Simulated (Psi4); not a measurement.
# HfCl4 (hafnium tetrachloride): TPSS/def2-SVP (core potential)

What is the vertical ionisation energy of HfCl4 (hafnium tetrachloride) at TPSS/def2-SVP (core potential)? 

The results are computed with Psi4 1.11.

23 further runs of the same task are left out: 20 that didn't finish, 3 set aside as unsound or not needed. Runs told in other sessions of the task aren't counted.

### 1 Starting point

HfCl4: 5 atoms, total charge 0, spin state singlet. As SMILES, `[Cl][Hf]([Cl])([Cl])[Cl]`. The shape is that of a PBE0-D4/def2-TZVP optimisation.

Bond lengths: Cl1–Hf2 2.318 Å, Hf2–Cl3 2.318 Å, Hf2–Cl4 2.318 Å, Hf2–Cl5 2.318 Å. Angles: Cl1–Hf2–Cl3 109.5°, Cl1–Hf2–Cl4 109.5°, Cl1–Hf2–Cl5 109.5°, Cl3–Hf2–Cl4 109.5°, Cl3–Hf2–Cl5 109.5°, Cl4–Hf2–Cl5 109.5°.

### 2 Energy and gradient at TPSS/def2-SVP (core potential)

input.json reads:

```json
{
 "schema_name": "qcschema_input",
 "schema_version": 1,
 "molecule": {
  "schema_name": "qcschema_molecule",
  "schema_version": 2,
  "symbols": ["Cl", "Hf", "Cl", "Cl", "Cl"],
  "geometry": [-0.09433513, -0.41294295, 4.35969266, 0.00022677, -5.669e-05, 5.669e-05, 2.84641887, -2.87570963, -1.67815239, -3.99146062, -0.77786796, -1.62658176, 1.23915011, 4.06657724, -1.0550152],
  "molecular_charge": 0,
  "molecular_multiplicity": 1,
  "fix_symmetry": "c1",
  "fix_com": true,
  "fix_orientation": true
 },
 "driver": "gradient",
 "model": {
  "method": "tpss",
  "basis": "def2-SVP"
 },
 "keywords": {
  "puream": true,
  "e_convergence": 1e-09,
  "d_convergence": 1e-08,
  "scf_type": "pk",
  "dft_radial_points": 99,
  "dft_spherical_points": 590
 }
}
```

The run is started by

```
$ psi4 --qcschema input.json -n 1 --memory 2200MB
```

stdout:

```text
Psi4 1.11 release

gradient() will perform analytic gradient computation.

   => Loading Basis Set <=

    Name: DEF2-SVP
    Role: ORBITAL
    Keyword: BASIS

    !!!  WARNING: ECP capability is in beta. Please check occupations closely.  !!!

         ---------------------------------------------------------
                                   SCF
                              RKS Reference
                        1 Threads,   2098 MiB Core
         ---------------------------------------------------------

  ==> Geometry <==

    Molecular point group: c1
    Full point group: C1

    Geometry (in Bohr), charge = 0, multiplicity = 1:

       Center              X                  Y                   Z               Mass
    ------------   -----------------  -----------------  -----------------  -----------------
         CL          -0.094335130000    -0.412942950000     4.359692660000    34.968852682000
         HF           0.000226770000    -0.000056690000     0.000056690000   179.946557000000
         CL           2.846418870000    -2.875709630000    -1.678152390000    34.968852682000
         CL          -3.991460620000    -0.777867960000    -1.626581760000    34.968852682000
         CL           1.239150110000     4.066577240000    -1.055015200000    34.968852682000

  Running in c1 symmetry.

  Rotational constants: A =      0.03365  B =      0.03365  C =      0.03365 [cm^-1]
  Rotational constants: A =   1008.84222  B =   1008.77695  C =   1008.66601 [MHz]
  Nuclear repulsion =  428.719924223727617

  Charge       = 0
  Multiplicity = 1
  Electrons    = 80
  Nalpha       = 40
  Nbeta        = 40

  ==> Algorithm <==

  SCF Algorithm Type is PK.
  DIIS enabled.
  MOM disabled.
  Fractional occupation disabled.
  Guess Type is SAD.
  Energy threshold   = 1.00e-09
  Density threshold  = 1.00e-08
  Integral threshold = 1.00e-12

  ==> Primary Basis <==

  Basis Set: DEF2-SVP
    Blend: DEF2-SVP
    Number of shells: 44
    Number of basis functions: 104
    Number of Cartesian functions: 113
    Spherical Harmonics?: true
    Max angular momentum: 3

  Core potential: DEF2-SVP
    Number of shells: 4
    Number of ECP primitives: 10
    Number of ECP core electrons: 60
    Max angular momentum: 3

  ==> DFT Potential <==

   => LibXC <=

    Version 7.1.2

   => Composite Functional: TPSS <=

    TPSS Meta-GGA XC Functional

    Deriv               =              1
    GGA                 =           TRUE
    Meta                =           TRUE

    Exchange Hybrid     =          FALSE
    MP2 Hybrid          =          FALSE

   => Exchange Functionals <=

    1.0000   XC_MGGA_X_TPSS

   => Correlation Functionals <=

    1.0000   XC_MGGA_C_TPSS

   => LibXC Density Thresholds  <==

    XC_MGGA_C_TPSS:  1.00E-15
    XC_MGGA_X_TPSS:  1.00E-15

   => Molecular Quadrature <=

    Radial Scheme          =       TREUTLER
    Pruning Scheme         =           NONE
    Nuclear Scheme         =       TREUTLER

    Blocking Scheme        =         OCTREE
    BS radius alpha        =              1
    Pruning alpha          =              1
    Radial Points          =             99
    Spherical Points       =            590
    Total Points           =         278606
    Total Blocks           =           2230
    Max Points             =            256
    Max Functions          =             92
    Weights Tolerance      =       1.00E-15

  ==> Integral Setup <==

  Using in-core PK algorithm.
   Calculation information:
      Number of atoms:                   5
      Number of AO shells:              44
      Number of primitives:             91
      Number of atomic orbitals:       113
      Number of basis functions:       104

      Integral cutoff                 1.00e-12
      Number of threads:                 1

  Performing in-core PK
  Using 29817060 doubles for integral storage.
  We computed 347504 shell quartets total.
  Whereas there are 490545 unique shell quartets.

  ==> DiskJK: Disk-Based J/K Matrices <==

    J tasked:                  Yes
    K tasked:                   No
    wK tasked:                  No
    Memory [MiB]:              892
    Schwarz Cutoff:          1E-12

  Cached 50.0% of DFT collocation blocks in 0.637 [GiB].

  Minimum eigenvalue in the overlap matrix is 9.2711722233E-03.
  Reciprocal condition number of the overlap matrix is 2.3937337686E-03.
    Using symmetric orthogonalization.

  ==> Pre-Iterations <==

  SCF Guess: Superposition of Atomic Densities via on-the-fly atomic UHF (no occupation information).

   -------------------------
    Irrep   Nso     Nmo
   -------------------------
     A        104     104
   -------------------------
    Total     104     104
   -------------------------

  ==> Iterations <==

                        Total Energy        Delta E     RMS |[F,P]|

   @RKS iter SAD: -1888.28987137735112   -1.88829e+03   0.00000e+00
   @RKS iter   1: -1888.57585284113316   -2.85981e-01   4.07302e-03 DIIS/ADIIS
   @RKS iter   2: -1888.56500645470760    1.08464e-02   4.21775e-03 DIIS/ADIIS
   @RKS iter   3: -1888.63402794535864   -6.90215e-02   2.01918e-03 DIIS/ADIIS
   @RKS iter   4: -1888.66252050228354   -2.84926e-02   1.83326e-04 DIIS/ADIIS
   @RKS iter   5: -1888.66268456350826   -1.64061e-04   9.14441e-05 DIIS
   @RKS iter   6: -1888.66274370687347   -5.91434e-05   1.55051e-05 DIIS
   @RKS iter   7: -1888.66274530556416   -1.59869e-06   1.66217e-06 DIIS
   @RKS iter   8: -1888.66274532182751   -1.62634e-08   5.01761e-07 DIIS
   @RKS iter   9: -1888.66274532328384   -1.45633e-09   7.84744e-08 DIIS
   @RKS iter  10: -1888.66274532331818   -3.43334e-11   4.44021e-08 DIIS
   @RKS iter  11: -1888.66274532333364   -1.54614e-11   2.07201e-09 DIIS
  Energy and wave function converged.

  ==> Post-Iterations <==

   Electrons on quadrature grid:
      Ntotal   =   79.9999990570 ; deviation = -9.430e-07

    Orbital Energies [Eh]
    ---------------------

    Doubly Occupied:

       1A   -100.991237     2A   -100.991201     3A   -100.991196
       4A   -100.991192     5A     -9.265801     6A     -9.265783
       7A     -9.265777     8A     -9.265773     9A     -7.047171
      10A     -7.047154    11A     -7.047151    12A     -7.047144
      13A     -7.044778    14A     -7.044777    15A     -7.044762
      16A     -7.044759    17A     -7.044756    18A     -7.044744
      19A     -7.044741    20A     -7.044739    21A     -2.454210
      22A     -1.328752    23A     -1.328749    24A     -1.328747
      25A     -0.779602    26A     -0.767110    27A     -0.767104
      28A     -0.767099    29A     -0.385424    30A     -0.363638
      31A     -0.363632    32A     -0.363628    33A     -0.349053
      34A     -0.349053    35A     -0.330402    36A     -0.330399
      37A     -0.330394    38A     -0.312343    39A     -0.312343
      40A     -0.312343

    Virtual:

      41A     -0.106078    42A     -0.106077    43A     -0.069269
      44A     -0.069266    45A     -0.069263    46A     -0.029812
      47A      0.032569    48A      0.032569    49A      0.032570
      50A      0.104195    51A      0.150987    52A      0.150998
      53A      0.151004    54A      0.185285    55A      0.185287
      56A      0.431325    57A      0.431332    58A      0.431336
      59A      0.474363    60A      0.474369    61A      0.474372
      62A      0.518677    63A      0.570486    64A      0.570486
      65A      0.570489    66A      0.608306    67A      0.608309
      68A      0.608315    69A      0.654688    70A      0.703357
      71A      0.703359    72A      0.703365    73A      0.706638
      74A      0.706640    75A      0.723400    76A      0.723401
      77A      0.736877    78A      0.736880    79A      0.736881
      80A      0.800708    81A      0.800710    82A      0.800711
      83A      0.840933    84A      0.840941    85A      0.840949
      86A      0.953422    87A      0.953431    88A      0.953445
      89A      1.060674    90A      1.060684    91A      1.060697
      92A      1.068414    93A      1.068428    94A      1.068457
      95A      1.084214    96A      1.103365    97A      1.103368
      98A      1.218387    99A      1.369975   100A      1.370008
     101A      1.370024   102A      1.540699   103A     71.609309
     104A    706.827207

    Final Occupation by Irrep:
              A
    DOCC [    40 ]
    NA   [    40 ]
    NB   [    40 ]

  @RKS Final Energy: -1888.66274532333364

   => Energetics <=

    Nuclear Repulsion Energy =            428.7199242237276167
    One-Electron Energy =               -3475.3286797439254769
    Two-Electron Energy =                1277.0523456709136099
    DFT Exchange-Correlation Energy =    -119.1063354740492315
    Empirical Dispersion Energy =           0.0000000000000000
    VV10 Nonlocal Energy =                  0.0000000000000000
    Total Energy =                      -1888.6627453233336382

Computation Completed

Properties will be evaluated at   0.000000,   0.000000,   0.000000 [a0]

Properties computed using the SCF density matrix

 Multipole Moments:

 ------------------------------------------------------------------------------------
     Multipole            Electronic (a.u.)      Nuclear  (a.u.)        Total (a.u.)
 ------------------------------------------------------------------------------------

 L = 1.  Multiply by 2.5417464519 to convert [e a0] to [Debye]
 Dipole X            :          0.0012406           -0.0011338            0.0001067
 Dipole Y            :         -0.0003024            0.0002836           -0.0000188
 Dipole Z            :          0.0003170           -0.0002834            0.0000336
 Magnitude           :                                                    0.0001135

 ------------------------------------------------------------------------------------

	total time  =         37 seconds =       0.62 minutes

         ------------------------------------------------------------
                                   SCF GRAD
         ------------------------------------------------------------

  ==> Geometry <==

    Molecular point group: c1
    Full point group: C1

    Geometry (in Bohr), charge = 0, multiplicity = 1:

       Center              X                  Y                   Z               Mass
    ------------   -----------------  -----------------  -----------------  -----------------
         CL          -0.094335130000    -0.412942950000     4.359692660000    34.968852682000
         HF           0.000226770000    -0.000056690000     0.000056690000   179.946557000000
         CL           2.846418870000    -2.875709630000    -1.678152390000    34.968852682000
         CL          -3.991460620000    -0.777867960000    -1.626581760000    34.968852682000
         CL           1.239150110000     4.066577240000    -1.055015200000    34.968852682000

  Nuclear repulsion =  428.719924223727617

  ==> Basis Set <==

  Basis Set: DEF2-SVP
    Blend: DEF2-SVP
    Number of shells: 44
    Number of basis functions: 104
    Number of Cartesian functions: 113
    Spherical Harmonics?: true
    Max angular momentum: 3

  Core potential: DEF2-SVP
    Number of shells: 4
    Number of ECP primitives: 10
    Number of ECP core electrons: 60
    Max angular momentum: 3

  ==> DirectJKGrad: Integral-Direct SCF Gradients <==

    Gradient:                    1
    J tasked:                  Yes
    K tasked:                   No
    wK tasked:                  No
    Integrals threads:           1
    Schwarz Cutoff:          1E-12

  ==> DFT Potential <==

   => LibXC <=

    Version 7.1.2

   => Composite Functional: TPSS <=

    TPSS Meta-GGA XC Functional

    Deriv               =              1
    GGA                 =           TRUE
    Meta                =           TRUE

    Exchange Hybrid     =          FALSE
    MP2 Hybrid          =          FALSE

   => Exchange Functionals <=

    1.0000   XC_MGGA_X_TPSS

   => Correlation Functionals <=

    1.0000   XC_MGGA_C_TPSS

   => LibXC Density Thresholds  <==

    XC_MGGA_C_TPSS:  1.00E-15
    XC_MGGA_X_TPSS:  1.00E-15

   => Molecular Quadrature <=

    Radial Scheme          =       TREUTLER
    Pruning Scheme         =           NONE
    Nuclear Scheme         =       TREUTLER

    Blocking Scheme        =         OCTREE
    BS radius alpha        =              1
    Pruning alpha          =              1
    Radial Points          =             99
    Spherical Points       =            590
    Total Points           =         278606
    Total Blocks           =           2230
    Max Points             =            256
    Max Functions          =             92
    Weights Tolerance      =       1.00E-15

  -Total Gradient:
     Atom            X                  Y                   Z
    ------   -----------------  -----------------  -----------------
       1        0.000193260316     0.000864683677    -0.009071874604
       2       -0.000018768587     0.000005373947    -0.000002477679
       3       -0.005922173362     0.005980003719     0.003467747151
       4        0.008340239753     0.001637124929     0.003378887741
       5       -0.002629905222    -0.008468946667     0.002222245872

	total time  =         12 seconds =       0.20 minutes

    Psi4 run time: 0:00:49.69
```

The result, in JSON:

```text
{
 "driver": "gradient",
 "model": {
  "method": "tpss",
  "basis": "def2-SVP"
 },
 "success": true,
 "return_result": [0.00019326031646023194, 0.0008646836766891576, -0.009071874604459268, -1.876858689499836e-05, 5.373946624534138e-06, -2.4776789493299716e-06, -0.0059221733622643324, 0.005980003719067178, 0.0034677471508580693, 0.008340239753085787, 0.001637124928785566, 0.0033788877407031903, -0.002629905222378867, -0.008468946666738614, 0.002222245871546291],
 "properties": {
  "calcinfo_nbasis": 104,
  "calcinfo_nmo": 104,
  "calcinfo_nalpha": 40,
  "calcinfo_nbeta": 40,
  "calcinfo_natom": 5,
  "nuclear_repulsion_energy": 428.7199242237276,
  "return_energy": -1888.6627453233336,
  "return_gradient": [0.00019326031646023194, 0.0008646836766891576, -0.009071874604459268, -1.876858689499836e-05, 5.373946624534138e-06, -2.4776789493299716e-06, -0.0059221733622643324, 0.005980003719067178, 0.0034677471508580693, 0.008340239753085787, 0.001637124928785566, 0.0033788877407031903, -0.002629905222378867, -0.008468946666738614, 0.002222245871546291],
  "scf_one_electron_energy": -3475.3286797439255,
  "scf_two_electron_energy": 1277.0523456709136,
  "scf_xc_energy": -119.10633547404923,
  "scf_dipole_moment": [0.00010674182527914411, -1.8765567960432605e-05, 3.3560659362663614e-05],
  "scf_total_energy": -1888.6627453233336,
  "scf_total_gradient": [0.00019326031646023194, 0.0008646836766891576, -0.009071874604459268, -1.876858689499836e-05, 5.373946624534138e-06, -2.4776789493299716e-06, -0.0059221733622643324, 0.005980003719067178, 0.0034677471508580693, 0.008340239753085787, 0.001637124928785566, 0.0033788877407031903, -0.002629905222378867, -0.008468946666738614, 0.002222245871546291],
  "scf_iterations": 11
 }
}
```

Run time: 52 s. Hardware: 1 thread of Intel Xeon Platinum 8259CL at 2.50GHz (Skylake/Cascade Lake), shared host; peak memory 1.1 GiB.

[end of part 1 of 2]
